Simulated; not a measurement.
# Ba3Cd: one candidate structure

Aim: relax Ba3Cd from this start, A15 type (Pm-3n, No. 223), and see where it ends.

Program: an electronic-structure code. Level of theory: DFT PBE, scalar-relativistic, plane waves, PAW. These are calculated values, not measurements.

## (1) The structure to begin with

It takes space group Pm-3n (No. 223, cubic). The conventional cell has a = 6.570 Å, b = 6.570 Å, c = 6.570 Å, α = 90.00°, β = 90.00°, γ = 90.00°. Ba (site symmetry -4m2) is surrounded by 2 Ba at 3.29 Å and 4 Cd at 3.67 Å. Around Cd (site symmetry m-3) lie 12 Ba at 3.67 Å.

As a file:

```cif
data_structure
_symmetry_space_group_name_H-M 'Pm-3n'
_symmetry_Int_Tables_number 223
_cell_length_a 6.5703
_cell_length_b 6.5703
_cell_length_c 6.5703
_cell_angle_alpha 90.000
_cell_angle_beta 90.000
_cell_angle_gamma 90.000
_cell_volume 283.63
loop_
_atom_site_label
_atom_site_type_symbol
_atom_site_symmetry_multiplicity
_atom_site_Wyckoff_symbol
_atom_site_fract_x
_atom_site_fract_y
_atom_site_fract_z
_atom_site_occupancy
Ba1 Ba 6 c 0.00000 0.50000 0.25000 1
Cd1 Cd 2 a 0.00000 0.00000 0.00000 1
```

## (2) Probe: one point at the start

The input, input.yaml:

```yaml
crystal:
  lattice:
    - [6.5703113179, 0.0, 0.0]
    - [0.0, 6.5703113179, 0.0]
    - [0.0, 0.0, 6.5703113179]
  atoms:
    - { symbol: Ba, position: [0.0, 0.5, 0.25] }
    - { symbol: Ba, position: [0.0, 0.5, 0.75] }
    - { symbol: Ba, position: [0.25, 0.0, 0.5] }
    - { symbol: Ba, position: [0.75, 0.0, 0.5] }
    - { symbol: Ba, position: [0.5, 0.75, 0.0] }
    - { symbol: Ba, position: [0.5, 0.25, 0.0] }
    - { symbol: Cd, position: [0.0, 0.0, 0.0] }
    - { symbol: Cd, position: [0.5, 0.5, 0.5] }
basis:
  ecutwfc: 420
kpoints:
  mp_grid: { grid: [4, 4, 4] }
hamiltonian:
  xc: pbe
scf:
  occupations: { method: gaussian, width: 0.1 }
  lower_state_search: "off"
output:
  forces: true
  stress: true
  eigenvalues: true
```

Command:

```
> dft run input.yaml --threads 1 --pin off --max-ram 2560MiB --backend cpu --events-out ev --progress --plain --runs-dir out
```

The log of the run (excerpt; [...] marks lines left out):

```text
[...]
SCF converged after 7 iterations
Free energy (F): -52204.867206 eV
[...]
E sigma→0 (E₀):  -52204.839921 eV
Entropy (-TS):   -0.054570 eV (-6.821 meV/atom)
Fermi energy:    10.630142 eV
[...]
--- Forces (eV/Å), atoms counted from 1 ---
  atom   1  Ba    -0.00000000     0.00000000     0.00000000
  atom   2  Ba    -0.00000000     0.00000000     0.00000000
  atom   3  Ba     0.00000000     0.00000000     0.00000000
  atom   4  Ba     0.00000000    -0.00000000     0.00000000
  atom   5  Ba    -0.00000000    -0.00000000     0.00000000
  atom   6  Ba     0.00000000     0.00000000     0.00000000
  atom   7  Cd     0.00000000    -0.00000000    -0.00000000
  atom   8  Cd     0.00000000    -0.00000000     0.00000000
[...]
--- Stress (GPa, compression-positive) ---
        5.550491       0.000000       0.000000
        0.000000       5.550491       0.000000
        0.000000       0.000000       5.550491
  P = ⅓ Tr σ = 5.5505 GPa (55.505 kbar)
--- Band table (eV; the first three rows and the last of 10) ---
[...]
```

Wall time 14 s (1 thread of Arm Neoverse V1, shared host); peak memory 0.52 GiB.

The probe gives pressure 5.6 GPa, largest force 0.00 eV/Å, gap on this mesh none (metal). With stress or forces this large, a rough relaxation on a coarse mesh goes ahead of the careful one.

## (3) Rough relaxation on the coarse mesh

Edit input.yaml of step 2 so:

```diff
@@ -27 +27,6 @@
   eigenvalues: true
+relax:
+  adjacent_minimum: "off"
+  f_tol: 0.04
+  max_steps: 70
+  cell: { stress_tol: 0.4 }
```

Command:

```
> dft run input.yaml --threads 1 --pin off --max-ram 2560MiB --backend cpu --events-out ev --progress --plain --runs-dir out
```

The log of the run:

```text
Warning: RAYON_NUM_THREADS=1 ignored (pool sized by the plan → 1); use --threads N
Engine: dft, aarch64-unknown-linux-gnu
Pseudopotentials: kind: paw
Pseudopotential: Ba, paw, valence charge 10, recommended cutoff 420 eV (normal), Ba.paw
Pseudopotential: Cd, paw, valence charge 20, recommended cutoff 420 eV (normal), Cd.paw
Functional definition: PBE
  parameter kappa = 0.804
  parameter beta = 0.06672455060314922
  exchange = pbe_x(kappa = kappa, mu = beta*pi^2/3)
  correlation = pbe_c(beta = beta)
Crystal: 8 atoms, lattice volume = 283.634 Å³
Basis set: ecut = 420 eV, 5497 PW (Γ), exchange–correlation on 90×90×90 points (8 copies of the dense FFT grid, shifted against one another)
Bands: 60, of which v1, the nominal top of the filled ones, is band 50 counted from 1 (49 counted from 0)
Symmetry: 48 space group operations
Space group: Pm-3n (ITA 223), of the structure as read, at distance tolerance 6.6e-5 Å
k-points: 10 of 64
Non-local potential: Ba, projectors of the file, l = 0: 3, l = 1: 2, l = 2: 2, l = 3: 2
Non-local potential: Cd, projectors of the file, l = 0: 3, l = 1: 2, l = 2: 2, l = 3: 1
PAW form: soft (Blöchl's): semilocal exchange-correlation on the pseudo side does not see the compensation charge
PAW one-centre angular grid: Ba, 194 points (default); XC on 64 Gauss nodes
PAW one-centre angular grid: Cd, 590 points (default); XC on 64 Gauss nodes
Initial density: superposition of atomic densities (neutral atoms: chi_scale 0, normalization atom), corrected by the library's trained network
Initial wavefunctions: pseudopotential atomic-orbital guess
Functional: x = pbe(κ = 0.804, μ = 0.2195149727645171), c = pbe(β = 0.06672455060314922)
SCF iter   1: F=—  HF=-52204.861256 eV  |F-HF|=—  |Δ(HF+E_count)|=         —  Δρ=2.46e-3  dr2=2.34e-2  ethr=1.77e-3  ⟨swp⟩=12.5  Hψ=3365  notcnv=0
preconditioner: auto → Kerker (q_TF=auto, 2.293 Å⁻¹)  [metal: Δε(μ)=0.013 eV  Ē_g=10.412 eV  σ=0.100 eV  W_gap=0.07  n_scr=56 (ndim 8)  ℏωp=18.7 eV  f_vac=0.000  D(μ)=10.75/eV (n_scr^D=80)]
SCF iter   2: F=—  HF=-52204.867166 eV  |F-HF|=—  |Δ(HF+E_count)|=   5.91e-3  Δρ=1.64e-3  dr2=9.30e-3  ethr=2.34e-5  ⟨swp⟩=2.0  Hψ=1183  notcnv=0
SCF iter   3: F=—  HF=-52204.867217 eV  |F-HF|=—  |Δ(HF+E_count)|=   5.09e-5  Δρ=3.17e-4  dr2=3.78e-4  ethr=9.30e-6  ⟨swp⟩=2.5  Hψ=965  notcnv=0
SCF iter   4: F=—  HF=-52204.867270 eV  |F-HF|=—  |Δ(HF+E_count)|=   5.29e-5  Δρ=1.14e-4  dr2=2.95e-5  ethr=3.78e-7  ⟨swp⟩=2.2  Hψ=1069  notcnv=0
SCF iter   5: F=—  HF=-52204.867205 eV  |F-HF|=—  |Δ(HF+E_count)|=   6.48e-5  Δρ=4.53e-5  dr2=4.93e-6  ethr=2.95e-8  ⟨swp⟩=2.6  Hψ=1075  notcnv=0
SCF iter   6: F=—  HF=-52204.867206 eV  |F-HF|=—  |Δ(HF+E_count)|=   1.04e-6  Δρ=8.82e-6  dr2=3.06e-7  ethr=4.93e-9  ⟨swp⟩=2.4  Hψ=1081  notcnv=0
SCF iter   7: F=-52204.867206 eV  HF=-52204.867206 eV  |F-HF|=5.53e-10  |Δ(HF+E_count)|=   6.38e-8  Δρ=1.95e-6  dr2=8.34e-9  ethr=1.00e-10  ⟨swp⟩=11.7  Hψ=2977  notcnv=0
SCF 1 converged in 7 iterations: F = -52204.867206 eV  dr2 = 8.34e-9
relax step   1: F+E_penalty+E_count = -52204.86720649 eV  Δ(F+E_penalty+E_count) = +0.000e0 eV  max|allowed force component| = 3.903e-18 eV/Å  Δτ_max = 0.0000 Å  P = +5.550 GPa  Ω = 283.634 Å³  (7 SCF iters, dr2 threshold 1.00e-7 eV, accepted)
Crystal: 8 atoms, lattice volume = 327.015 Å³
Basis set: ecut = 420 eV, 6403 PW (Γ), exchange–correlation on 90×90×90 points (8 copies of the dense FFT grid, shifted against one another)
Initial density: handed on by an earlier stage of this run
Initial wavefunctions: those handed on with the density
iter 1 solved again at ethr=8.15e-4 eV; its pass at ethr=3.10e-3 eV (dr2=8.15e-1 eV) is discarded
SCF iter   1: F=—  HF=-52206.090382 eV  |F-HF|=—  |Δ(HF+E_count)|=         —  Δρ=9.51e-3  dr2=8.24e-1  ethr=8.15e-4  ⟨swp⟩=2.0  Hψ=3470  notcnv=0
preconditioner: auto → Kerker (q_TF=auto, 2.239 Å⁻¹)  [metal: Δε(μ)=0.049 eV  Ē_g=10.605 eV  σ=0.100 eV  W_gap=0.27  n_scr=80 (ndim 8)  ℏωp=17.4 eV  f_vac=0.000  D(μ)=10.38/eV (n_scr^D=80)]
SCF iter   2: F=—  HF=-52205.916832 eV  |F-HF|=—  |Δ(HF+E_count)|=   1.74e-1  Δρ=4.40e-3  dr2=2.00e-1  ethr=8.15e-4  ⟨swp⟩=2.2  Hψ=1129  notcnv=0
SCF iter   3: F=—  HF=-52205.861672 eV  |F-HF|=—  |Δ(HF+E_count)|=   5.52e-2  Δρ=1.23e-3  dr2=1.21e-2  ethr=2.00e-4  ⟨swp⟩=2.0  Hψ=845  notcnv=0
SCF iter   4: F=—  HF=-52205.859180 eV  |F-HF|=—  |Δ(HF+E_count)|=   2.49e-3  Δρ=5.42e-4  dr2=1.03e-3  ethr=1.21e-5  ⟨swp⟩=2.1  Hψ=1170  notcnv=0  defer=1
SCF iter   5: F=—  HF=-52205.859295 eV  |F-HF|=—  |Δ(HF+E_count)|=   1.16e-4  Δρ=1.83e-4  dr2=1.16e-4  ethr=1.03e-6  ⟨swp⟩=2.3  Hψ=1086  notcnv=0  defer=1
SCF iter   6: F=—  HF=-52205.859214 eV  |F-HF|=—  |Δ(HF+E_count)|=   8.13e-5  Δρ=2.43e-5  dr2=3.00e-6  ethr=1.16e-7  ⟨swp⟩=2.7  Hψ=1062  notcnv=0  defer=1
SCF iter   7: F=-52205.859214 eV  HF=-52205.859214 eV  |F-HF|=2.41e-8  |Δ(HF+E_count)|=   3.52e-7  Δρ=4.25e-6  dr2=1.12e-7  ethr=8.00e-10  ⟨swp⟩=12.0  Hψ=3901  notcnv=0
SCF 2 converged in 7 iterations: F = -52205.859214 eV  dr2 = 1.12e-7
relax step   2: F+E_penalty+E_count = -52205.85921356 eV  Δ(F+E_penalty+E_count) = -9.920e-1 eV  max|allowed force component| = 9.180e-18 eV/Å  Δτ_max = 0.0000 Å  P = +2.112 GPa  Ω = 327.015 Å³  energy of the carried Pulay correction = -2.837e-3 eV  (7 SCF iters, dr2 threshold 8.00e-7 eV, accepted)
Crystal: 8 atoms, lattice volume = 360.817 Å³
Basis set: ecut = 420 eV, 7075 PW (Γ), exchange–correlation on 90×90×90 points (8 copies of the dense FFT grid, shifted against one another)
iter 1 solved again at ethr=3.81e-4 eV; its pass at ethr=3.10e-3 eV (dr2=3.81e-1 eV) is discarded
SCF iter   1: F=—  HF=-52206.224717 eV  |F-HF|=—  |Δ(HF+E_count)|=         —  Δρ=5.74e-3  dr2=3.86e-1  ethr=3.81e-4  ⟨swp⟩=2.0  Hψ=3476  notcnv=0
preconditioner: auto → Kerker (q_TF=auto, 2.203 Å⁻¹)  [metal: Δε(μ)=0.004 eV  Ē_g=10.445 eV  σ=0.100 eV  W_gap=0.02  n_scr=80 (ndim 8)  ℏωp=16.6 eV  f_vac=0.000  D(μ)=12.92/eV (n_scr^D=92)]
SCF iter   2: F=—  HF=-52206.147555 eV  |F-HF|=—  |Δ(HF+E_count)|=   7.72e-2  Δρ=2.71e-3  dr2=9.63e-2  ethr=3.81e-4  ⟨swp⟩=2.5  Hψ=1119  notcnv=0
SCF iter   3: F=—  HF=-52206.122402 eV  |F-HF|=—  |Δ(HF+E_count)|=   2.52e-2  Δρ=8.35e-4  dr2=6.20e-3  ethr=9.63e-5  ⟨swp⟩=2.0  Hψ=807  notcnv=0
SCF iter   4: F=—  HF=-52206.121247 eV  |F-HF|=—  |Δ(HF+E_count)|=   1.15e-3  Δρ=3.61e-4  dr2=6.30e-4  ethr=6.20e-6  ⟨swp⟩=2.1  Hψ=1131  notcnv=0
SCF iter   5: F=—  HF=-52206.121228 eV  |F-HF|=—  |Δ(HF+E_count)|=   1.97e-5  Δρ=1.13e-4  dr2=6.67e-5  ethr=6.30e-7  ⟨swp⟩=2.1  Hψ=1091  notcnv=0
SCF iter   6: F=—  HF=-52206.121218 eV  |F-HF|=—  |Δ(HF+E_count)|=   9.91e-6  Δρ=4.01e-5  dr2=6.96e-6  ethr=6.67e-8  ⟨swp⟩=2.2  Hψ=1068  notcnv=0
SCF iter   7: F=-52206.121216 eV  HF=-52206.121216 eV  |F-HF|=9.85e-8  |Δ(HF+E_count)|=   1.40e-6  Δρ=4.44e-6  dr2=1.92e-7  ethr=8.00e-10  ⟨swp⟩=10.4  Hψ=3895  notcnv=0
SCF 3 converged in 7 iterations: F = -52206.121216 eV  dr2 = 1.92e-7
relax step   3: F+E_penalty+E_count = -52206.12121610 eV  Δ(F+E_penalty+E_count) = -2.620e-1 eV  max|allowed force component| = 8.963e-18 eV/Å  Δτ_max = 0.0000 Å  P = +0.508 GPa  Ω = 360.817 Å³  energy of the carried Pulay correction = -4.785e-3 eV  (7 SCF iters, dr2 threshold 8.00e-7 eV, accepted)
Crystal: 8 atoms, lattice volume = 373.013 Å³
Basis set: ecut = 420 eV, 7153 PW (Γ), exchange–correlation on 90×90×90 points (8 copies of the dense FFT grid, shifted against one another)
iter 1 solved again at ethr=4.12e-5 eV; its pass at ethr=3.10e-3 eV (dr2=4.12e-2 eV) is discarded
SCF iter   1: F=—  HF=-52206.153228 eV  |F-HF|=—  |Δ(HF+E_count)|=         —  Δρ=1.80e-3  dr2=4.18e-2  ethr=4.12e-5  ⟨swp⟩=2.2  Hψ=3589  notcnv=0
preconditioner: auto → Kerker (q_TF=auto, 2.191 Å⁻¹)  [metal: Δε(μ)=0.036 eV  Ē_g=10.327 eV  σ=0.100 eV  W_gap=0.20  n_scr=80 (ndim 8)  ℏωp=16.3 eV  f_vac=0.000  D(μ)=13.92/eV (n_scr^D=92)]
SCF iter   2: F=—  HF=-52206.144907 eV  |F-HF|=—  |Δ(HF+E_count)|=   8.32e-3  Δρ=9.19e-4  dr2=1.29e-2  ethr=4.12e-5  ⟨swp⟩=2.1  Hψ=930  notcnv=0
SCF iter   3: F=—  HF=-52206.142318 eV  |F-HF|=—  |Δ(HF+E_count)|=   2.59e-3  Δρ=1.82e-4  dr2=1.58e-4  ethr=1.29e-5  ⟨swp⟩=2.0  Hψ=839  notcnv=0
SCF iter   4: F=—  HF=-52206.142306 eV  |F-HF|=—  |Δ(HF+E_count)|=   1.18e-5  Δρ=9.60e-5  dr2=5.08e-5  ethr=1.58e-7  ⟨swp⟩=2.8  Hψ=1386  notcnv=0
SCF iter   5: F=—  HF=-52206.142313 eV  |F-HF|=—  |Δ(HF+E_count)|=   7.20e-6  Δρ=3.23e-5  dr2=4.71e-6  ethr=5.08e-8  ⟨swp⟩=2.8  Hψ=1120  notcnv=0
SCF iter   6: F=-52206.142312 eV  HF=-52206.142312 eV  |F-HF|=8.58e-8  |Δ(HF+E_count)|=   7.00e-7  Δρ=7.18e-6  dr2=3.23e-7  ethr=6.45e-10  ⟨swp⟩=10.4  Hψ=3856  notcnv=0
SCF 4 converged in 6 iterations: F = -52206.142312 eV  dr2 = 3.23e-7
relax step   4: F+E_penalty+E_count = -52206.14231222 eV  Δ(F+E_penalty+E_count) = -2.110e-2 eV  max|allowed force component| = 9.866e-18 eV/Å  Δτ_max = 0.0000 Å  P = +0.073 GPa  Ω = 373.013 Å³  energy of the carried Pulay correction = -5.439e-3 eV  (6 SCF iters, dr2 threshold 6.45e-7 eV, accepted)
Basis set: ecut = 420 eV, 7153 PW (Γ), exchange–correlation on 100×100×100 points (8 copies of the dense FFT grid, shifted against one another)
Initial wavefunctions: pseudopotential atomic-orbital guess (no wavefunctions were taken with the density)
iter 1 solved again at ethr=7.18e-7 eV; its pass at ethr=3.10e-3 eV (dr2=7.18e-4 eV) is discarded
SCF iter   1: F=—  HF=-52206.156190 eV  |F-HF|=—  |Δ(HF+E_count)|=         —  Δρ=2.05e-4  dr2=2.37e-5  ethr=7.18e-7  ⟨swp⟩=3.7  Hψ=5321  notcnv=0
preconditioner: auto → Kerker (q_TF=auto, 2.191 Å⁻¹)  [metal: Δε(μ)=0.047 eV  Ē_g=10.271 eV  σ=0.100 eV  W_gap=0.25  n_scr=80 (ndim 8)  ℏωp=16.3 eV  f_vac=0.000  D(μ)=13.94/eV (n_scr^D=92)]
SCF iter   2: F=—  HF=-52206.156245 eV  |F-HF|=—  |Δ(HF+E_count)|=   5.54e-5  Δρ=1.03e-4  dr2=5.09e-6  ethr=2.37e-8  ⟨swp⟩=2.2  Hψ=1075  notcnv=0
SCF iter   3: F=—  HF=-52206.155849 eV  |F-HF|=—  |Δ(HF+E_count)|=   3.96e-4  Δρ=2.80e-5  dr2=4.45e-7  ethr=5.09e-9  ⟨swp⟩=2.0  Hψ=1098  notcnv=0
SCF iter   4: F=—  HF=-52206.155850 eV  |F-HF|=—  |Δ(HF+E_count)|=   1.29e-6  Δρ=2.13e-6  dr2=1.55e-8  ethr=4.45e-10  ⟨swp⟩=2.0  Hψ=1092  notcnv=0
SCF iter   5: F=-52206.155850 eV  HF=-52206.155850 eV  |F-HF|=8.08e-10  |Δ(HF+E_count)|=   6.50e-9  Δρ=7.77e-7  dr2=2.74e-9  ethr=5.12e-12  ⟨swp⟩=8.7  Hψ=2955  notcnv=0
SCF 5 converged in 5 iterations: F = -52206.155850 eV  dr2 = 2.74e-9
relax step   5: F+E_penalty+E_count = -52206.15585022 eV  Δ(F+E_penalty+E_count) = -1.354e-2 eV  max|allowed force component| = 1.012e-17 eV/Å  Δτ_max = 0.0000 Å  P = +0.154 GPa  Ω = 373.013 Å³  stress off target by 1.54e-1 GPa  SCF on the basis re-selected at this cell (its energy is not comparable with the rows above)  (5 SCF iters)
basis re-selected at this cell: Δ(F+E_penalty+E_count) = -1.354e-2 eV, ΔP = +0.081 GPa vs the last step (what re-selecting the basis moved, of the pressure what is left beyond the Pulay correction that the steps carried, after the strain that the cell walked since its last selection, with what the two solves' SCF thresholds leave and, on support functions, any second-order correction that the steps lacked; it is no measure of the basis error at this ecutwfc). The dense FFT grid was sized anew with the basis: this SCF ran on 50×50×50 points, the steps before it on 45×45×45, so part of this shift can come from that change (see relax.cell in the input reference). This SCF's stress stands 1.54e-1 GPa from its target on what of the cell is left free (relax.cell.stress_tol is 4.00e-1 GPa) and its largest allowed force component is 1.01e-17 eV/Å (relax.f_tol is 4.00e-2 eV/Å): within both
SCF converged after 5 iterations
Free energy (F): -52206.155850 eV
Harris-Foulkes:  -52206.155850 eV  (|F-HF|=8.08e-10)
Internal energy: -52206.086161 eV  (E = F + TS)
E sigma→0 (E₀):  -52206.121005 eV
Entropy (-TS):   -0.069689 eV (-8.711 meV/atom)
Fermi energy:    7.734495 eV
--- Per-component energies (eV) ---
  E_band       = -1428.213310
  E_kinetic    = 2015.266155
  E_local      = -10906.242978  (includes V_loc(G=0)·N_el)
  E_nonlocal   = 407.185583
  E_hartree    = 4798.937454
  E_xc         = -1356.607385
  E_vxc        = -1250.403369  (∫ρ·V_xc dr)
  E_paw        = -39519.543437  (= ΣΔE_a)
  E_vpaw       = -1291.891042  (= ΣTr[D̂ρ^β])
  E_aug_tail   = 0.000016  (compensation charges beyond the density's cutoff)
  E_ewald      = -7645.081568
  E_smearing   = -0.069689  (= −TS)
  E_closure    = -0.000000  (closes the sum)
  Σ components = -52206.155850   (vs F -52206.155850, Δ=0.00e0)
--- Forces (eV/Å), atoms counted from 1 ---
  atom   1  Ba    -0.00000000     0.00000000    -0.00000000
  atom   2  Ba    -0.00000000    -0.00000000     0.00000000
  atom   3  Ba     0.00000000     0.00000000    -0.00000000
  atom   4  Ba    -0.00000000    -0.00000000     0.00000000
  atom   5  Ba     0.00000000     0.00000000    -0.00000000
  atom   6  Ba    -0.00000000    -0.00000000     0.00000000
  atom   7  Cd    -0.00000000     0.00000000     0.00000000
  atom   8  Cd     0.00000000     0.00000000    -0.00000000
  max |Σ_I F_I| component: 2.31e-18 eV/Å
--- Stress (GPa, compression-positive) ---
        0.154135       0.000000      -0.000000
        0.000000       0.154135       0.000000
       -0.000000       0.000000       0.154135
  P = ⅓ Tr σ = 0.1541 GPa (1.541 kbar)
--- Band table (eV; the first three rows and the last of 10) ---
  k-point 0: bands = ["-94.7046", "-94.7046", "-55.7489", "-55.7489", "-55.7489", "-55.7489", "-55.7489", "-55.7489", "-21.0250", "-20.9767", "-20.9767", "-20.8290", "-20.8290", "-20.8290", "-7.0108", "-7.0108", "-6.8735", "-6.3698", "-6.3698", "-6.3698", "-6.0431", "-6.0431", "-6.0431", "-6.0160", "-6.0160", "-6.0160", "-5.9378", "-5.9378", "-5.9378", "-5.5280", "-5.5280", "-5.5280", "-0.5399", "-0.5399", "-0.5311", "-0.5311", "-0.5259", "-0.5259", "-0.5259", "-0.5251", "-0.5251", "-0.5251", "3.6264", "4.5024", "7.0279", "7.0279", "7.0279", "7.3687", "7.3687", "7.4510", "7.4510", "7.4510", "7.6573", "8.0741", "8.0741", "8.0741", "8.4717", "8.9645", "8.9645", "8.9645"]
  k-point 1: bands = ["-94.7046", "-94.7046", "-55.7490", "-55.7490", "-55.7490", "-55.7490", "-55.7490", "-55.7490", "-21.0142", "-20.9821", "-20.9595", "-20.8531", "-20.8290", "-20.8290", "-7.0025", "-6.9606", "-6.7585", "-6.3651", "-6.3651", "-6.3127", "-6.0825", "-6.0825", "-6.0663", "-6.0279", "-5.9666", "-5.9666", "-5.9535", "-5.9520", "-5.9520", "-5.7674", "-5.5288", "-5.5288", "-0.5394", "-0.5367", "-0.5327", "-0.5310", "-0.5297", "-0.5297", "-0.5259", "-0.5254", "-0.5252", "-0.5252", "3.8369", "4.4523", "6.6569", "6.8607", "7.1372", "7.1372", "7.4757", "7.5316", "7.5316", "7.9314", "8.0577", "8.0577", "8.1110", "8.1339", "8.5764", "8.9355", "8.9731", "8.9731"]
  k-point 2: bands = ["-94.7046", "-94.7046", "-55.7490", "-55.7490", "-55.7490", "-55.7490", "-55.7490", "-55.7490", "-20.9960", "-20.9960", "-20.9091", "-20.9091", "-20.8290", "-20.8290", "-6.9797", "-6.9797", "-6.3612", "-6.3612", "-6.2991", "-6.2991", "-6.1839", "-6.1839", "-6.0944", "-6.0944", "-5.9909", "-5.9909", "-5.9776", "-5.9776", "-5.9325", "-5.9325", "-5.5296", "-5.5296", "-0.5368", "-0.5368", "-0.5338", "-0.5338", "-0.5320", "-0.5320", "-0.5258", "-0.5258", "-0.5250", "-0.5250", "4.2465", "4.2465", "6.3601", "6.3601", "7.2979", "7.2979", "7.4818", "7.4818", "8.1840", "8.1840", "8.3805", "8.3805", "8.3891", "8.3891", "8.6463", "8.6463", "8.7954", "8.7954"]
  k-point 9: bands = ["-94.7046", "-94.7046", "-55.7490", "-55.7490", "-55.7490", "-55.7490", "-55.7490", "-55.7490", "-20.9123", "-20.9123", "-20.9123", "-20.9123", "-20.9123", "-20.9123", "-6.3449", "-6.3449", "-6.3449", "-6.3449", "-6.3449", "-6.3449", "-6.3061", "-6.3061", "-6.0497", "-6.0497", "-6.0497", "-6.0497", "-6.0497", "-6.0497", "-5.9873", "-5.9873", "-5.9873", "-5.9873", "-0.5332", "-0.5332", "-0.5332", "-0.5332", "-0.5332", "-0.5332", "-0.5323", "-0.5323", "-0.5323", "-0.5323", "4.6539", "4.6539", "7.0925", "7.0925", "7.0925", "7.0925", "7.0925", "7.0925", "8.2347", "8.2347", "8.2347", "8.2347", "8.2347", "8.2347", "9.3612", "9.3612", "9.3612", "9.3612"]
--- Relaxed structure (4 steps of the walk, 4 accepted, 1 SCFs on fresh bases) ---
  F+E_penalty+E_count = -52206.15585022 eV   max|allowed force component| = 1.012e-17 eV/Å   (the final SCF, on the basis selected at the relaxed cell)
  cell:  # Å, volume = 373.0128 Å³
    - [7.198487318165015, 2.7604995869550378e-33, 6.419766481290785e-34]
    - [-1.0913603018194337e-33, 7.198487318165015, 7.7037197775489426e-34]
    - [-1.283953296258156e-34, 7.7037197775489426e-34, 7.198487318165015]
  atoms:
    - { symbol: Ba, position: [-3.0735782582766534e-34, 0.5, 0.25] }
    - { symbol: Ba, position: [1.5553719137276613e-34, 0.5, 0.7500000000000001] }
    - { symbol: Ba, position: [0.25, 5.089303474573174e-35, 0.5] }
    - { symbol: Ba, position: [0.7500000000000001, -2.6421755743820312e-34, 0.5] }
    - { symbol: Ba, position: [0.5, 0.7500000000000001, 1.9866165604619446e-34] }
    - { symbol: Ba, position: [0.5, 0.25, 3.74422833009254e-35] }
    - { symbol: Cd, position: [-2.6292612547324146e-35, -5.98808764192194e-35, -3.8587307255082137e-35] }
    - { symbol: Cd, position: [0.5, 0.5, 0.5] }
```

Wall time 81 s (1 thread of Arm Neoverse V1, shared host); peak memory 0.61 GiB.

Relaxation path:

| step | energy from step 1 (eV/cell) | largest force component (eV/Å) | pressure (GPa) | volume (Å³) |
| --- | --- | --- | --- | --- |
| 1 | 0.0000 | 0.0000 | 5.55 | 283.63 |
| 2 | -0.9920 | 0.0000 | 2.11 | 327.01 |
| 3 | -1.2540 | 0.0000 | 0.51 | 360.82 |
| 4 | -1.2751 | 0.0000 | 0.07 | 373.01 |
| 5 | -1.2886 | 0.0000 | 0.15 | 373.01 |

Step 1 is the start. Step 5 repeats the geometry before it on a plane-wave basis chosen anew for that cell, so its energy need not be comparable with the rows above.

|  | before | after | change |
| --- | --- | --- | --- |
| a (Å) | 6.570 | 7.198 | +9.6 % |
| b (Å) | 6.570 | 7.198 | +9.6 % |
| c (Å) | 6.570 | 7.198 | +9.6 % |
| volume (Å³/atom) | 35.45 | 46.63 | +31.5 % |
| shortest distance (Å) | 3.285 | 3.599 | +9.6 % |
| space group (0.01 Å) | Pm-3n | Pm-3n | same |

Forces and stress were held to the start's 48 operations: a distortion of lower symmetry was not tested.

[end of part 1 of 3]
